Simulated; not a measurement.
# EuIO: the cost of one run

Method: DFT PBE without U, plane waves, PAW, no spin–orbit coupling unless a run says so.

## 1. The system as given

It takes space group P4/nmm (No. 129, tetragonal). The conventional cell has a = 4.363 Å, b = 4.363 Å, c = 7.693 Å, α = 90.00°, β = 90.00°, γ = 90.00°. Around Eu (site symmetry 4mm) lie 4 O at 2.70 Å and 5 I at 3.28 to 3.41 Å. O (site symmetry -4m2) is surrounded by 4 Eu at 2.70 Å. I (site symmetry 4mm) is surrounded by 5 Eu at 3.28 to 3.41 Å.

Structure file:

```cif
data_structure
_symmetry_space_group_name_H-M 'P 1'
_symmetry_Int_Tables_number 1
_cell_length_a 4.3634
_cell_length_b 4.3634
_cell_length_c 7.6927
_cell_angle_alpha 90.000
_cell_angle_beta 90.000
_cell_angle_gamma 90.000
_cell_volume 146.46
loop_
_atom_site_label
_atom_site_type_symbol
_atom_site_fract_x
_atom_site_fract_y
_atom_site_fract_z
_atom_site_occupancy
Eu1 Eu 0.50000 0.00000 0.20580 1
Eu2 Eu 0.00000 0.50000 0.79420 1
O1 O 0.00000 0.00000 0.00000 1
O2 O 0.50000 0.50000 0.00000 1
I1 I 0.50000 0.00000 0.64970 1
I2 I 0.00000 0.50000 0.35030 1
```

Magnetic order typed: ferromagnetic.

## 2. From atoms, symmetry kept, no search

File input.yaml:

```yaml
crystal:
  lattice:
    - [4.36337581, 0.0, 0.0]
    - [0.0, 4.36337581, 0.0]
    - [0.0, 0.0, 7.69270587]
  atoms:
    - { symbol: Eu, position: [0.5, 0.0, 0.2058], spin: 6.0 }
    - { symbol: Eu, position: [0.0, 0.5, 0.7942], spin: 6.0 }
    - { symbol: O, position: [0.0, 0.0, 0.0] }
    - { symbol: O, position: [0.5, 0.5, 0.0] }
    - { symbol: I, position: [0.5, 0.0, 0.6497] }
    - { symbol: I, position: [0.0, 0.5, 0.3503] }
basis:
  ecutwfc: 420
  ecutrho_ratio: 4
kpoints:
  mp_grid: { grid: [4, 4, 3] }
hamiltonian:
  xc: pbe
scf:
  occupations: { method: gaussian, width: 0.05 }
  lower_state_search: "off"
  max_iter: 150
output:
  forces: true
  stress: true
  eigenvalues: true
  populations: true
  hubbard: { sites: [{ site: 0, l: f }, { site: 1, l: f }] }
magnetization:
  spin_polarized: true
```

On the command line:

```
dft run input.yaml --threads 4 --pin off --max-ram 6144MiB --backend cpu --events-out ev --progress --plain --runs-dir out
```

**Question.** How long does this run take on 4 threads of Arm Neoverse V1, shared host, and how much memory does it need?

About 11 s, with a peak of 0.64 GiB.
